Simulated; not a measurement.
Run this with the DFT code, driven from Python and show what comes out.

`h4nsn.xyz`
```text
6

N    -0.28930   -1.12750    0.07930
Sn    0.42140    0.82550   -0.04410
H     0.09520   -1.63400   -0.70000
H     0.05910   -1.47140    0.97330
H     0.00090    1.52920   -1.60420
H    -0.24520    1.81410    1.24960
```

`methods_h4nsn.py`:
```python
"""One geometry of H4NSn, method by method."""

from pathlib import Path

import dft as az
import numpy as np


def main() -> None:
    geometry = az.Crystal.molecule_from_extxyz("h4nsn.xyz")

    setup = (
        geometry.calculation()
        .basis(gaussian="def2-SVP")
        .spin("collinear", total=1)
    )

    print("functional    E (Ha)        dipole (D)   HOMO (eV)  LUMO (eV)")
    for name in ["b3lyp", "pbe", "r2scan0", "blyp", "hse06"]:
        data = setup.functional(name).forces().orbitals().run(threads=1, pin="off", runs_dir="runs").report
        lines = Path(data["orbitals_path"]).read_text().splitlines()
        field_of = lambda key: [line.split("=")[1].strip() for line in lines if line.startswith(key)]
        orbitals = [(27.211386 * float(e), s, float(n)) for e, s, n in zip(field_of("Ene="), field_of("Spin="), field_of("Occup="))]
        homo = max(e for e, _, n in orbitals if n > 0.5)
        lumo = min(e for e, _, n in orbitals if n < 0.5)
        dipole = 4.803205 * np.linalg.norm(data["charge_distribution"]["dipole_moment_e_ang"])
        print(f"{name:10s} {data['free_energy_ev'] / 27.211386246:14.6f} {dipole:9.3f} {homo:11.3f} {lumo:10.3f}")


if __name__ == "__main__":
    main()
```

```console
$ python methods_h4nsn.py
functional    E (Ha)        dipole (D)   HOMO (eV)  LUMO (eV)
b3lyp         -271.431358     1.451      -5.176     -2.883
pbe           -271.278846     1.417      -4.318     -3.347
r2scan0       -271.365541     1.454      -5.693     -2.340
blyp          -271.275346     1.470      -4.139     -3.332
hse06         -271.288246     1.421      -5.041     -2.921
```

Reading the output:
- Total energies depend on the basis set; only differences at equal settings carry meaning.
- The geometry is a force-field or estimated start, not a minimum of this method, and the basis set is short of its limit. A lower total doesn't mark the better method: functionals have no common bound, and MP2 and coupled cluster aren't variational.
- def2 sets replace the cores of elements past krypton by effective core potentials.
- The species is open-shell (spin multiplicity 2).
- b3lyp holds the VWN-RPA fit, as in Gaussian; the form of ORCA and Turbomole is b3lyp5.
- Levels such as HOMO and LUMO are orbital energies: with these approximate functionals they aren't the ionisation energy and electron affinity, and their gap isn't the fundamental gap.
- hse06 follows the composition of plane-wave codes, whose totals differ by tens of mHa, up to about 0.1 Ha, from the form usual in Gaussian-basis programs (wpbeh).
- The whole script took 13 s on 1 thread of Arm Neoverse V2, with other jobs on the host, peak memory 0.25 GiB.
